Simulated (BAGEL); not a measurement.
# CH2BrN (SMILES [H]/N=C/Br) at HF/cc-pVDZ (density fitting with qzvpp-jkfit)

What is the vertical singlet–triplet gap of CH2BrN at HF/cc-pVDZ (density fitting with qzvpp-jkfit)? 

The results are computed with BAGEL 1.2.2.

6 further runs of the same task are left out: 3 that didn't finish, 3 set aside as unsound or not needed. Runs told in other sessions of the task aren't counted.

## (1) The system as given

The species is CH2BrN (5 atoms), meant as a singlet with charge 0. As SMILES, `[H]/N=C/Br`. The coordinates come from a PBE0-D4/def2-TZVP relaxation.

Bond lengths: N1–C2 1.245 Å, C2–Br3 1.897 Å, N1–H4 1.020 Å, C2–H5 1.090 Å. Angles: N1–C2–Br3 120.9°, N1–C2–H5 128.5°, Br3–C2–H5 110.6°, C2–N1–H4 110.9°.

## (2) The energy at HF/cc-pVDZ (density fitting with qzvpp-jkfit)

Contents of hf.json:

```json
{ "bagel": [

{
  "title": "molecule",
  "basis": "cc-pvdz.json",
  "df_basis": "qzvpp-jkfit",
  "angstrom": true,
  "geometry": [
    { "atom": "N", "xyz": [   -0.868900,   -0.440900,    0.229800 ] },
    { "atom": "C", "xyz": [    0.237100,    0.068700,   -0.028700 ] },
    { "atom": "Br", "xyz": [    1.728200,   -0.210000,    1.110000 ] },
    { "atom": "H", "xyz": [   -1.558600,   -0.193300,   -0.479500 ] },
    { "atom": "H", "xyz": [    0.512000,    0.701900,   -0.872800 ] }
  ]
},
{
  "title": "hf"
},
{
  "title": "print",
  "file": "orbitals.molden",
  "orbitals": true
}

]}
```

The basis set cc-pVDZ is read from a file made from the Basis Set Exchange's data (not shown).

Launch:

```console
$ BAGEL_NUM_THREADS=1 BAGEL hf.json > hf.out
```

The log of the run:

```text
* using 1 threads per process

  ===============================================================
  ===============================================================

  *** Geometry ***

  { "atom" : "N", "xyz" : [     -1.641983,     -0.833180,      0.434259 ] },
  { "atom" : "C", "xyz" : [      0.448054,      0.129824,     -0.054235 ] },
  { "atom" : "Br", "xyz" : [      3.265825,     -0.396842,      2.097596 ] },
  { "atom" : "H", "xyz" : [     -2.945327,     -0.365284,     -0.906124 ] },
  { "atom" : "H", "xyz" : [      0.967540,      1.326399,     -1.649353 ] },

  Number of auxiliary basis functions:      454

  Since a DF basis is specified, we compute 2- and 3-index integrals:
    o Being stored without compression. Storage requirement is 0.015 GB

  Number of basis functions:       65
  Number of electrons      :       50

    * METHOD: MOLECULE                             0.16

  *** RHF ***

  === Nuclear Repulsion ===
   146.2727738436

      * DIIS with orbital gradients will be used.

  === RHF iteration (cc-pvdz.json) ===
      0      -2665.70114771          0.01806672           0.05
      1      -2665.78189538          0.01405526           0.04
      2      -2665.84358889          0.00179245           0.04
      3      -2665.84577116          0.00072084           0.04
      4      -2665.84606215          0.00025453           0.04
      5      -2665.84614771          0.00009954           0.04
      6      -2665.84615763          0.00002395           0.04
      7      -2665.84615803          0.00000607           0.04
      8      -2665.84615806          0.00000352           0.04
      9      -2665.84615807          0.00000115           0.04
     10      -2665.84615807          0.00000034           0.04
     11      -2665.84615807          0.00000013           0.04
     12      -2665.84615807          0.00000005           0.04
     13      -2665.84615807          0.00000001           0.04
     14      -2665.84615807          0.00000001           0.04
    * SCF iteration converged.

    * Permanent dipole moment:
           (    0.230692,    -0.533224,     0.930757) a.u.

    * METHOD: HF                                   0.76

    * METHOD: PRINT                                0.01

  ===============================================================
```

Wall time 1.1 s (1 thread of AMD EPYC 9B14 (Zen 4), shared host).

## (3) The triplet

Contents of input.json:

```json
{ "bagel" : [

{
  "title" : "molecule",
  "basis" : "cc-pvdz.json",
  "df_basis" : "qzvpp-jkfit",
  "angstrom" : true,
  "geometry" : [
    { "atom" : "N", "xyz" : [      -0.868900,      -0.440900,       0.229800 ] },
    { "atom" : "C", "xyz" : [       0.237100,       0.068700,      -0.028700 ] },
    { "atom" : "Br", "xyz" : [       1.728200,      -0.210000,       1.110000 ] },
    { "atom" : "H", "xyz" : [      -1.558600,      -0.193300,      -0.479500 ] },
    { "atom" : "H", "xyz" : [       0.512000,       0.701900,      -0.872800 ] }
  ]
},

{
  "title" : "uhf",
  "nopen" : 2
},

{
  "title" : "print",
  "file" : "orbitals.molden",
  "orbitals" : true
}

]}
```

The basis set cc-pVDZ is read from a file made from the Basis Set Exchange's data (not shown).

Launch:

```console
$ BAGEL_NUM_THREADS=1 BAGEL input.json > input.out
```

The log of the run:

```text
* using 1 threads per process

  ===============================================================
  ===============================================================

  *** Geometry ***

  { "atom" : "N", "xyz" : [     -1.641983,     -0.833180,      0.434259 ] },
  { "atom" : "C", "xyz" : [      0.448054,      0.129824,     -0.054235 ] },
  { "atom" : "Br", "xyz" : [      3.265825,     -0.396842,      2.097596 ] },
  { "atom" : "H", "xyz" : [     -2.945327,     -0.365284,     -0.906124 ] },
  { "atom" : "H", "xyz" : [      0.967540,      1.326399,     -1.649353 ] },

  Number of auxiliary basis functions:      454

  Since a DF basis is specified, we compute 2- and 3-index integrals:
    o Being stored without compression. Storage requirement is 0.015 GB

  Number of basis functions:       65
  Number of electrons      :       50

    * METHOD: MOLECULE                             0.17

  *** Open-shell HF ***

  === Nuclear Repulsion ===
   146.2727738436

      * DIIS with orbital gradients will be used.

  === UHF iteration (cc-pvdz.json) ===
      0      -2665.40195041          0.04024354           0.09
      1      -2665.47336625          0.03966107           0.08
      2      -2665.52730785          0.03000307           0.07
      3      -2665.64951280          0.00572255           0.08
      4      -2665.66881883          0.00472414           0.07
      5      -2665.68895640          0.00220273           0.08
      6      -2665.69320521          0.00097504           0.08
      7      -2665.69348286          0.00086349           0.08
      8      -2665.69381764          0.00083917           0.08
      9      -2665.69391575          0.00042880           0.07
     10      -2665.69399580          0.00004308           0.08
     11      -2665.69400415          0.00002217           0.08
     12      -2665.69400661          0.00001058           0.07
     13      -2665.69400712          0.00000491           0.07
     14      -2665.69400720          0.00000229           0.07
     15      -2665.69400722          0.00000094           0.07
     16      -2665.69400722          0.00000048           0.08
     17      -2665.69400722          0.00000028           0.07
     18      -2665.69400722          0.00000010           0.07
     19      -2665.69400722          0.00000008           0.08
     20      -2665.69400722          0.00000007           0.08
     21      -2665.69400722          0.00000007           0.08
     22      -2665.69400722          0.00000007           0.08
     23      -2665.69400722          0.00000007           0.08
     24      -2665.69400722          0.00000007           0.08
     25      -2665.69400722          0.00000006           0.08
     26      -2665.69400722          0.00000006           0.08
     27      -2665.69400722          0.00000004           0.08
     28      -2665.69400722          0.00000002           0.08
     29      -2665.69400722          0.00000001           0.08
     30      -2665.69400722          0.00000001           0.08
    * SCF iteration converged.

    * S^2 (UHF) is 2.0184

    * Permanent dipole moment:
           (    0.930944,    -0.168803,     0.702410) a.u.

    * METHOD: UHF                                  2.57

    * METHOD: PRINT                                0.01

  ===============================================================
```

Run time: 2.9 s. Hardware: 1 thread of AMD EPYC 9B14 (Zen 4), shared host.

## (4) Summary of results

Level: HF/cc-pVDZ (density fitting with qzvpp-jkfit).

```
                                        quantity           value
                           singlet: total energy  -2665.84616 Eh
                          singlet: dipole moment          2.79 D
                            singlet: HOMO energy       -10.95 eV
                            singlet: LUMO energy         3.85 eV
                          singlet: HOMO–LUMO gap        14.80 eV
                           triplet: total energy  -2665.69401 Eh
                          triplet: dipole moment          3.00 D
                                   triplet: ⟨S²⟩           2.018
vertical energy of the triplet above the singlet        4.140 eV
```

What this shows: At this shape the triplet lies 4.14 eV (399 kJ/mol) above the singlet.
